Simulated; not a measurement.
# BaHfS3: from a guess to a relaxed structure, part 4 of 4

The task: take a trial cell of BaHfS3 to zero force and stress.

DFT PBE, scalar-relativistic, plane waves, PAW. Earlier steps stand in the parts before.

## (5) Changing settings: ecutwfc 22.0 Ry, occupations.method methfessel_paxton, occupations.width 0.001

File input.yaml:

```yaml
crystal:
  lattice:
    - [6.9828360462, 0.0, 0.0]
    - [0.0, 6.9828360462, 0.0]
    - [0.0, 0.0, 5.1046777881]
  atoms:
    - { symbol: Ba, position: [0.0, 0.5, 0.5] }
    - { symbol: Ba, position: [0.5, 0.0, 0.5] }
    - { symbol: Hf, position: [0.5, 0.5, 0.0] }
    - { symbol: Hf, position: [0.0, 0.0, 0.0] }
    - { symbol: S, position: [0.8003591196, 0.3003591196, 0.0] }
    - { symbol: S, position: [0.6996408804, 0.8003591196, 0.0] }
    - { symbol: S, position: [0.5, 0.5, 0.5] }
    - { symbol: S, position: [0.1996408804, 0.6996408804, 0.0] }
    - { symbol: S, position: [0.3003591196, 0.1996408804, 0.0] }
    - { symbol: S, position: [0.0, 0.0, 0.5] }
basis:
  ecutwfc: "22.0 Ry"
kpoints:
  mp_grid: { grid: [4, 4, 6] }
hamiltonian:
  xc: pbe
scf:
  occupations: { method: methfessel_paxton, width: 0.001 }
output:
  forces: true
  eigenvalues: true
  stress: true
relax:
  adjacent_minimum: "off"
  f_tol: 0.01
  max_steps: 80
  cell: { stress_tol: 0.05 }
```

Started as:

```console
$ dft run input.yaml --threads 1 --pin off --max-ram 2560MiB --backend cpu --events-out ev --progress --plain --runs-dir out
```

The program printed:

```text
Warning: basis.ecutwfc = 299.325248705868 eV is below the records' recommended 420 eV, and the density's cutoff is lower with it unless basis.ecutrho_ratio is high enough to keep the records' density cutoff: compare with a run at a higher cutoff
Warning: RAYON_NUM_THREADS=1 ignored (pool sized by the plan → 1); use --threads N
The last accepted step is kept in <dir> (removed where the run ends without a failure and the disk answers)
Engine: dft, aarch64-unknown-linux-gnu
Pseudopotentials: kind: paw
Pseudopotential: Ba, paw, valence charge 10, recommended cutoff 420 eV (normal), Ba.paw
Pseudopotential: Hf, paw, valence charge 26, recommended cutoff 420 eV (normal), Hf.paw
Pseudopotential: S, paw, valence charge 6, recommended cutoff 420 eV (normal), S.paw
Functional definition: PBE
  parameter kappa = 0.804
  parameter beta = 0.06672455060314922
  exchange = pbe_x(kappa = kappa, mu = beta*pi^2/3)
  correlation = pbe_c(beta = beta)
Crystal: 10 atoms, lattice volume = 248.904 Å³
Basis set: ecut = 299.325248705868 eV, 2939 PW (Γ), exchange–correlation on 80×80×60 points (8 copies of the dense FFT grid, shifted against one another)
Bands: 65, of which v1, the nominal top of the filled ones, is band 54 counted from 1 (53 counted from 0)
Symmetry: 16 space group operations
Space group: P4/mbm (ITA 127), of the structure as read, at distance tolerance 6.3e-5 Å
k-points: 24 of 96
Non-local potential: Ba, projectors of the file, l = 0: 3, l = 1: 2, l = 2: 2, l = 3: 2
Non-local potential: Hf, projectors of the file, l = 0: 3, l = 1: 2, l = 2: 2, l = 3: 3
Non-local potential: S, projectors of the file, l = 0: 2, l = 1: 2, l = 2: 2
PAW form: soft (Blöchl's): semilocal exchange-correlation on the pseudo side does not see the compensation charge
PAW one-centre angular grid: Ba, 194 points (default); XC on 64 Gauss nodes
PAW one-centre angular grid: Hf, 590 points (default); XC on 64 Gauss nodes
PAW one-centre angular grid: S, 110 points (default); XC on 64 Gauss nodes
Initial density: superposition of atomic densities (neutral atoms: chi_scale 0, normalization atom), corrected by the library's trained network
Initial wavefunctions: pseudopotential atomic-orbital guess
Functional: x = pbe(κ = 0.804, μ = 0.2195149727645171), c = pbe(β = 0.06672455060314922)
SCF iter   1: F=—  HF=-48772.367524 eV  |F-HF|=—  |Δ(HF+E_count)|=         —  Δρ=1.90e-3  dr2=5.53e-3  ethr=1.77e-3  ⟨swp⟩=7.0  Hψ=5986  notcnv=0  defer=8
preconditioner: auto → Resta (q_TF=auto, 2.374 Å⁻¹)  ε∞=4.7  [insulator: Δε(μ)=0.861 eV  Ē_g=11.495 eV  σ=0.001 eV  W_gap=1.00  n_scr=62 (ndim 8)  ℏωp=22.1 eV  f_vac=0.007  D(μ)=0.00/eV (n_scr^D=0)  ε∞_Penn≈4.7]
SCF iter   2: F=—  HF=-48772.343146 eV  |F-HF|=—  |Δ(HF+E_count)|=   2.44e-2  S|Δr|=    0.00e0  Δρ=1.58e-3  dr2=7.34e-3  ethr=5.12e-6  ⟨swp⟩=2.9  Hψ=3324  notcnv=0  defer=114
SCF iter   3: F=—  HF=-48772.341848 eV  |F-HF|=—  |Δ(HF+E_count)|=   1.30e-3  S|Δr|=    0.00e0  Δρ=5.94e-4  dr2=6.19e-4  ethr=5.12e-6  ⟨swp⟩=3.0  Hψ=2177  notcnv=0  defer=114
SCF iter   4: F=—  HF=-48772.341595 eV  |F-HF|=—  |Δ(HF+E_count)|=   2.53e-4  S|Δr|=    0.00e0  Δρ=1.50e-4  dr2=5.07e-5  ethr=5.73e-7  ⟨swp⟩=2.2  Hψ=2852  notcnv=0  defer=114
SCF iter   5: F=—  HF=-48772.341655 eV  |F-HF|=—  |Δ(HF+E_count)|=   5.96e-5  S|Δr|=    0.00e0  Δρ=4.16e-5  dr2=6.11e-6  ethr=4.69e-8  ⟨swp⟩=2.1  Hψ=2899  notcnv=0  defer=114
SCF iter   6: F=—  HF=-48772.341659 eV  |F-HF|=—  |Δ(HF+E_count)|=   3.56e-6  S|Δr|=    0.00e0  Δρ=7.53e-6  dr2=3.07e-7  ethr=5.66e-9  ⟨swp⟩=2.0  Hψ=2792  notcnv=0  defer=114
SCF iter   7: F=-48772.341659 eV  HF=-48772.341659 eV  |F-HF|=1.57e-9  |Δ(HF+E_count)|=   1.75e-7  S|Δr|=    0.00e0  Δρ=2.69e-6  dr2=2.93e-8  ethr=9.26e-11  ⟨swp⟩=10.1  Hψ=7222  notcnv=0
SCF 1 converged in 7 iterations: F = -48772.341659 eV  dr2 = 2.93e-8
relax step   1: F+E_penalty+E_count = -48772.34165880 eV  Δ(F+E_penalty+E_count) = +0.000e0 eV  max|allowed force component| = 1.420e-2 eV/Å  Δτ_max = 0.0000 Å  P = +0.056 GPa  Ω = 248.904 Å³  (7 SCF iters, dr2 threshold 1.00e-7 eV, accepted)
Crystal: 10 atoms, lattice volume = 249.100 Å³
Initial density: handed on by an earlier stage of this run
Initial wavefunctions: those handed on with the density
iter 1 solved again at ethr=1.53e-7 eV; its pass at ethr=3.10e-3 eV (dr2=1.65e-4 eV) is discarded
SCF iter   1: F=—  HF=-48772.339881 eV  |F-HF|=—  |Δ(HF+E_count)|=         —  Δρ=2.14e-4  dr2=2.04e-4  ethr=1.53e-7  ⟨swp⟩=5.5  Hψ=6980  notcnv=0
preconditioner: auto → Resta (q_TF=auto, 2.374 Å⁻¹)  ε∞=4.6  [insulator: Δε(μ)=0.886 eV  Ē_g=11.622 eV  σ=0.001 eV  W_gap=1.00  n_scr=62 (ndim 8)  ℏωp=22.1 eV  f_vac=0.007  D(μ)=0.00/eV (n_scr^D=0)  ε∞_Penn≈4.6]
SCF iter   2: F=—  HF=-48772.339837 eV  |F-HF|=—  |Δ(HF+E_count)|=   4.47e-5  S|Δr|=    0.00e0  Δρ=1.16e-4  dr2=5.13e-5  ethr=1.53e-7  ⟨swp⟩=3.6  Hψ=2405  notcnv=0
SCF iter   3: F=—  HF=-48772.339859 eV  |F-HF|=—  |Δ(HF+E_count)|=   2.27e-5  S|Δr|=    0.00e0  Δρ=3.67e-5  dr2=5.51e-6  ethr=4.75e-8  ⟨swp⟩=3.6  Hψ=2950  notcnv=0
SCF iter   4: F=—  HF=-48772.339852 eV  |F-HF|=—  |Δ(HF+E_count)|=   7.65e-6  S|Δr|=    0.00e0  Δρ=1.15e-5  dr2=3.96e-7  ethr=5.10e-9  ⟨swp⟩=2.0  Hψ=2800  notcnv=0
SCF iter   5: F=-48772.339852 eV  HF=-48772.339852 eV  |F-HF|=1.75e-8  |Δ(HF+E_count)|=   1.05e-7  S|Δr|=    0.00e0  Δρ=3.52e-6  dr2=3.80e-8  ethr=4.68e-11  ⟨swp⟩=6.0  Hψ=6121  notcnv=0
SCF 2 converged in 5 iterations: F = -48772.339852 eV  dr2 = 3.80e-8
relax step   2: F+E_penalty+E_count = -48772.33985175 eV  Δ(F+E_penalty+E_count) = +1.807e-3 eV  max|allowed force component| = 1.976e-3 eV/Å  Δτ_max = 0.0056 Å  P = -0.029 GPa  Ω = 249.100 Å³  energy of the carried Pulay correction = -2.279e-3 eV  (5 SCF iters, dr2 threshold 5.05e-8 eV, accepted)
Initial wavefunctions: pseudopotential atomic-orbital guess (no wavefunctions were taken with the density)
iter 1 solved again at ethr=1.23e-7 eV; its pass at ethr=3.10e-3 eV (dr2=1.33e-4 eV) is discarded
SCF iter   1: F=—  HF=-48772.341895 eV  |F-HF|=—  |Δ(HF+E_count)|=         —  Δρ=1.26e-5  dr2=1.58e-7  ethr=1.23e-7  ⟨swp⟩=6.8  Hψ=10704  notcnv=0  defer=2
preconditioner: auto → Resta (q_TF=auto, 2.374 Å⁻¹)  ε∞=4.6  [insulator: Δε(μ)=0.884 eV  Ē_g=11.623 eV  σ=0.001 eV  W_gap=1.00  n_scr=62 (ndim 8)  ℏωp=22.1 eV  f_vac=0.007  D(μ)=0.00/eV (n_scr^D=0)  ε∞_Penn≈4.6]
SCF iter   2: F=—  HF=-48772.341928 eV  |F-HF|=—  |Δ(HF+E_count)|=   3.23e-5  S|Δr|=    0.00e0  Δρ=8.56e-6  dr2=1.29e-7  ethr=1.46e-10  ⟨swp⟩=3.2  Hψ=4296  notcnv=0  defer=1
SCF iter   3: F=—  HF=-48772.341928 eV  |F-HF|=—  |Δ(HF+E_count)|=   1.65e-8  S|Δr|=    0.00e0  Δρ=3.83e-6  dr2=2.46e-8  ethr=1.19e-10  ⟨swp⟩=2.5  Hψ=2251  notcnv=0  defer=1
SCF iter   4: F=—  HF=-48772.341928 eV  |F-HF|=—  |Δ(HF+E_count)|=   1.98e-9  S|Δr|=    0.00e0  Δρ=5.64e-7  dr2=1.39e-9  ethr=2.28e-11  ⟨swp⟩=2.0  Hψ=2784  notcnv=0  defer=1
SCF iter   5: F=—  HF=-48772.341928 eV  |F-HF|=—  |Δ(HF+E_count)|=  9.60e-10  S|Δr|=    0.00e0  Δρ=2.92e-7  dr2=4.19e-10  ethr=1.29e-12  ⟨swp⟩=2.0  Hψ=2850  notcnv=0  defer=1
SCF iter   6: F=-48772.341928 eV  HF=-48772.341928 eV  |F-HF|=0.00e0  |Δ(HF+E_count)|=  1.60e-10  S|Δr|=    0.00e0  Δρ=9.41e-8  dr2=4.52e-11  ethr=1.00e-12  ⟨swp⟩=3.4  Hψ=5938  notcnv=0
SCF 3 converged in 6 iterations: F = -48772.341928 eV  dr2 = 4.52e-11
relax step   3: F+E_penalty+E_count = -48772.34192765 eV  Δ(F+E_penalty+E_count) = -2.076e-3 eV  max|allowed force component| = 1.991e-3 eV/Å  Δτ_max = 0.0000 Å  P = -0.017 GPa  Ω = 249.100 Å³  stress off target by 2.36e-2 GPa  SCF on the basis re-selected at this cell (its energy is not comparable with the rows above)  (6 SCF iters)
basis re-selected at this cell: Δ(F+E_penalty+E_count) = -2.076e-3 eV, ΔP = +0.012 GPa vs the last step (what re-selecting the basis moved, of the pressure what is left beyond the Pulay correction that the steps carried, after the strain that the cell walked since its last selection, with what the two solves' SCF thresholds leave and, on support functions, any second-order correction that the steps lacked; it is no measure of the basis error at this ecutwfc). This SCF's stress stands 2.36e-2 GPa from its target on what of the cell is left free (relax.cell.stress_tol is 5.00e-2 GPa) and its largest allowed force component is 1.99e-3 eV/Å (relax.f_tol is 1.00e-2 eV/Å): within both
SCF converged after 6 iterations
Stability not checked: this state was not tested for a lower state beside it, because cold or Methfessel-Paxton smearing, or corrected tetrahedra, fill the levels in a way that the test cannot read (fill_not_monotonic; see scf.lower_state_search)
Free energy (F): -48772.341928 eV
Harris-Foulkes:  -48772.341928 eV  (|F-HF|=0.00e0)
Internal energy: -48772.341928 eV  (E = F + TS)
E sigma→0 (E₀):  -48772.341928 eV
Fermi energy:    9.101247 eV
Step filling:    the computed levels leave a gap of 0.8839 eV = 883.9 smearing widths at the electron count; against every level under it full and every level over it empty, smearing changes F+E_penalty+E_count by +0.00e0 meV and its σ→0 estimate by +0.00e0 meV
--- Per-component energies (eV) ---
  E_band       = -507.451812
  E_kinetic    = 1821.044153
  E_local      = -16920.389468  (includes V_loc(G=0)·N_el)
  E_nonlocal   = -2189.763844
  E_hartree    = 7697.647987
  E_xc         = -1521.696515
  E_vxc        = -1331.832622  (∫ρ·V_xc dr)
  E_paw        = -27921.018399  (= ΣΔE_a)
  E_vpaw       = 2718.193472  (= ΣTr[D̂ρ^β])
  E_aug_tail   = 0.000003  (compensation charges beyond the density's cutoff)
  E_ewald      = -9738.165844
  E_smearing   = -0.000000  (= −TS)
  E_closure    = -0.000000  (closes the sum)
  Σ components = -48772.341928   (vs F -48772.341928, Δ=0.00e0)
--- Forces (eV/Å), atoms counted from 1 ---
  atom   1  Ba    -0.00000000     0.00000000     0.00000000
  atom   2  Ba     0.00000000     0.00000000     0.00000000
  atom   3  Hf    -0.00000000     0.00000000     0.00000000
  atom   4  Hf     0.00000000     0.00000000     0.00000000
  atom   5  S      0.00199064     0.00199064     0.00000000
  atom   6  S     -0.00199064     0.00199064     0.00000000
  atom   7  S      0.00000000     0.00000000     0.00000000
  atom   8  S     -0.00199064    -0.00199064     0.00000000
  atom   9  S      0.00199064    -0.00199064     0.00000000
  atom  10  S      0.00000000     0.00000000     0.00000000
  max |Σ_I F_I| component: 5.20e-18 eV/Å
--- Stress (GPa, compression-positive) ---
       -0.023554       0.000000       0.000000
        0.000000      -0.023554       0.000000
        0.000000       0.000000      -0.003775
  P = ⅓ Tr σ = -0.0170 GPa (-0.170 kbar)
--- Band table (eV; the first three rows and the last of 24) ---
  k-point 0: bands = ["-53.6181", "-53.6180", "-22.2453", "-22.2450", "-22.2294", "-22.2294", "-22.2196", "-22.2196", "-18.1472", "-18.1386", "-3.9787", "-3.9787", "-3.9039", "-3.8969", "-3.8950", "-3.8947", "-3.8946", "-3.8915", "-3.8915", "-3.8857", "-3.8857", "-3.8854", "-3.8846", "-3.8775", "-3.8775", "-3.7048", "-3.7048", "-3.3693", "-3.3693", "-3.3451", "-3.3038", "-3.1708", "-2.7944", "-2.7845", "-2.1243", "-2.1243", "3.9734", "4.7501", "5.1315", "5.6925", "5.7527", "5.7527", "6.0310", "6.0310", "6.5504", "7.1058", "7.1058", "7.6622", "7.7349", "7.7349", "7.7721", "8.3711", "8.4931", "8.4931", "9.5432", "9.5432", "9.8342", "11.1686", "11.8170", "11.8741", "11.8741", "11.8863", "12.1590", "12.4772", "13.1623"]
  k-point 1: bands = ["-53.6181", "-53.6180", "-22.2470", "-22.2466", "-22.2292", "-22.2292", "-22.2197", "-22.2197", "-18.1461", "-18.1375", "-4.0633", "-3.9636", "-3.9636", "-3.9083", "-3.8958", "-3.8955", "-3.8936", "-3.8907", "-3.8907", "-3.8852", "-3.8843", "-3.8843", "-3.8840", "-3.8778", "-3.8778", "-3.6601", "-3.6601", "-3.4773", "-3.3655", "-3.3655", "-3.2188", "-3.0439", "-2.6305", "-2.6222", "-2.2199", "-2.2199", "3.8619", "4.8795", "5.1375", "5.3770", "5.7012", "5.7012", "5.8866", "5.8866", "6.0441", "7.2982", "7.2982", "7.4469", "7.5764", "7.5764", "7.6610", "7.9102", "8.3748", "8.3748", "9.8712", "10.2088", "10.2088", "11.3286", "12.0281", "12.0894", "12.0894", "12.3630", "12.9540", "13.1532", "13.3069"]
  k-point 2: bands = ["-53.6180", "-53.6179", "-22.2511", "-22.2503", "-22.2290", "-22.2290", "-22.2197", "-22.2197", "-18.1441", "-18.1356", "-4.2760", "-3.9420", "-3.9420", "-3.9310", "-3.9282", "-3.8956", "-3.8950", "-3.8913", "-3.8913", "-3.8858", "-3.8831", "-3.8822", "-3.8822", "-3.8774", "-3.8774", "-3.6974", "-3.5374", "-3.5374", "-3.3545", "-3.3545", "-2.9068", "-2.7795", "-2.4442", "-2.4392", "-2.4392", "-2.4047", "3.5107", "4.7982", "5.1493", "5.1642", "5.4070", "5.5330", "5.5330", "5.8564", "5.8564", "6.7726", "6.7780", "6.7780", "7.0749", "8.1260", "8.2336", "8.2336", "8.2863", "8.2863", "9.9515", "11.3353", "11.3353", "11.5330", "12.2952", "12.5329", "12.5329", "12.8216", "13.0422", "13.0667", "13.2756"]
  k-point 23: bands = ["-53.6180", "-53.6180", "-22.2524", "-22.2524", "-22.2294", "-22.2294", "-22.2193", "-22.2193", "-18.1388", "-18.1388", "-4.0413", "-4.0413", "-3.9732", "-3.9732", "-3.8961", "-3.8961", "-3.8907", "-3.8907", "-3.8845", "-3.8845", "-3.8845", "-3.8845", "-3.8769", "-3.8769", "-3.7755", "-3.7755", "-3.7091", "-3.7091", "-3.3163", "-3.3163", "-3.1633", "-3.1633", "-2.2470", "-2.2470", "-2.0066", "-2.0066", "3.8385", "3.8385", "4.8122", "4.8122", "5.1288", "5.1288", "6.1882", "6.1882", "6.4880", "6.4880", "6.6828", "6.6828", "7.0975", "7.0975", "7.2613", "7.2613", "8.4255", "8.4255", "11.3621", "11.3621", "11.9885", "11.9885", "12.3662", "12.3662", "13.3356", "13.3356", "13.7449", "13.7449", "13.8746"]
--- Relaxed structure (2 steps of the walk, 2 accepted, 1 SCFs on fresh bases) ---
  F+E_penalty+E_count = -48772.34192765 eV   max|allowed force component| = 1.991e-3 eV/Å   (the final SCF, on the basis selected at the relaxed cell)
  cell:  # Å, volume = 249.0997 Å³
    - [6.988471134888138, -1.0689687113049686e-34, 0.0]
    - [0.0, 6.988471134888138, 0.0]
    - [0.0, 0.0, 5.100455075598867]
  atoms:
    - { symbol: Ba, position: [-1.2421339012540847e-20, 0.5, 0.4999999999999999] }
    - { symbol: Ba, position: [0.5, 2.4842678025081634e-20, 0.4999999999999999] }
    - { symbol: Hf, position: [0.5, 0.5, 0.0] }
    - { symbol: Hf, position: [-1.2421339012540764e-20, 2.48426780250817e-20, 0.0] }
    - { symbol: S, position: [0.8009283727841257, 0.3009283727841257, 0.0] }
    - { symbol: S, position: [0.6990716272158745, 0.8009283727841257, 0.0] }
    - { symbol: S, position: [0.5, 0.5, 0.4999999999999999] }
    - { symbol: S, position: [0.19907162721587435, 0.6990716272158745, 0.0] }
    - { symbol: S, position: [0.3009283727841257, 0.19907162721587435, 0.0] }
    - { symbol: S, position: [-1.242133901254084e-20, 2.4842678025081658e-20, 0.4999999999999999] }
```

Wall time 47 s (1 thread of Arm Neoverse V2, shared host); peak memory 0.51 GiB.

```tsv
run	ending	energy change	pressure (GPa)	gap (eV)	force (eV/Å)	cycles	time
step 4	converged	0	0.0	0.88	0.00	-	79 s
variant	converged	+29.5 meV/atom (σ→0)	0.0	0.88	0.00	18	47 s
```

Changing the cutoff and smearing moves the energy by +29.5 meV/atom (σ→0 values), and the final volume goes from 248.69 to 249.10 Å³. The log warns that the cutoff is under what these potentials recommend, so the shift holds truncation error. These settings are too coarse to quote as the system's properties.

## (6) What came out

What follows sums up all 4 parts. Changes of volume or cell count from the first structure of part 1.

```
                              quantity                                                                      value
symmetry at the end (tolerance 0.02 Å)                                               space group P4/mbm (No. 127)
                     conventional cell  a = 6.985 Å, b = 6.985 Å, c = 5.098 Å, α = 90.00°, β = 90.00°, γ = 90.00°
                                volume                                                              24.87 Å³/atom
              energy over the elements                                                              -1.85 eV/atom
                       gap on the mesh                                                                    0.88 eV
```

The space group P4/mbm (No. 127) is kept, and the volume per atom shrinks by 7.4 % from the first guess. It lies below the elements, which doesn't yet make it stable: competing phases were not computed in this session. No finished test with a distortion of lower symmetry is shown, so the end may be a saddle point. Spin-orbit coupling is left out, which matters for the bands of Hf.
